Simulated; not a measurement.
# Cs2InSbBr6: the cost of one run

Program: an electronic-structure code. Level of theory: DFT PBE, scalar-relativistic, plane waves, PAW. These are calculated values, not measurements.

## (1) The starting structure

The structure is cubic, space group Fm-3m (No. 225). Conventional cell: a = 11.835 Å, b = 11.835 Å, c = 11.835 Å, α = 90.00°, β = 90.00°, γ = 90.00°. Cs (site symmetry -43m) has 12 Br at 4.19 Å as nearest neighbours. In (site symmetry m-3m) has 6 Br at 3.08 Å as nearest neighbours. Sb (site symmetry m-3m) is surrounded by 6 Br at 2.83 Å. Br (site symmetry 4mm) is surrounded by 1 Sb at 2.83 Å and 1 In at 3.08 Å.

As a file:

```
CELL_PARAMETERS angstrom
0.00000 5.91748 5.91748
5.91748 0.00000 5.91748
5.91748 5.91748 0.00000
ATOMIC_POSITIONS crystal
Cs 0.75000 0.75000 0.75000
Cs 0.25000 0.25000 0.25000
In 0.50000 0.50000 0.50000
Sb 0.00000 0.00000 0.00000
Br 0.76055 0.23946 0.23946
Br 0.23946 0.23946 0.76055
Br 0.23946 0.76055 0.76055
Br 0.23946 0.76055 0.23946
Br 0.76055 0.23946 0.76055
Br 0.76055 0.76055 0.23946
```

The structure comes from the Materials Project (structure only).

(A quick probe on a coarse mesh, which set the mesh and smearing, is not shown.)

## (3) Full relaxation

input.yaml reads:

```yaml
crystal:
  lattice:
    - [0.0, 5.917477, 5.917477]
    - [5.917477, 0.0, 5.917477]
    - [5.917477, 5.917477, 0.0]
  atoms:
    - { symbol: Cs, position: [0.75, 0.75, 0.75] }
    - { symbol: Cs, position: [0.25, 0.25, 0.25] }
    - { symbol: In, position: [0.5, 0.5, 0.5] }
    - { symbol: Sb, position: [0.0, 0.0, 0.0] }
    - { symbol: Br, position: [0.760545, 0.239455, 0.239455] }
    - { symbol: Br, position: [0.239455, 0.239455, 0.760545] }
    - { symbol: Br, position: [0.239455, 0.760545, 0.760545] }
    - { symbol: Br, position: [0.239455, 0.760545, 0.239455] }
    - { symbol: Br, position: [0.760545, 0.239455, 0.760545] }
    - { symbol: Br, position: [0.760545, 0.760545, 0.239455] }
basis:
  ecutwfc: 420
kpoints:
  mp_grid: { grid: [6, 6, 6] }
hamiltonian:
  xc: pbe
scf:
  occupations: { method: gaussian, width: 0.02 }
output:
  forces: true
  stress: true
  eigenvalues: true
relax:
  adjacent_minimum: "off"
  f_tol: 0.005
  max_steps: 80
  cell: { stress_tol: 0.05 }
```

Run with:

```
dft run input.yaml --threads 2 --pin off --max-ram 5120MiB --backend cpu --events-out ev --progress --plain --runs-dir out
```

Q: Estimate wall time and peak memory on 2 threads of Arm Neoverse V2, shared host.

About 36 s, with a peak of 0.9 GiB.
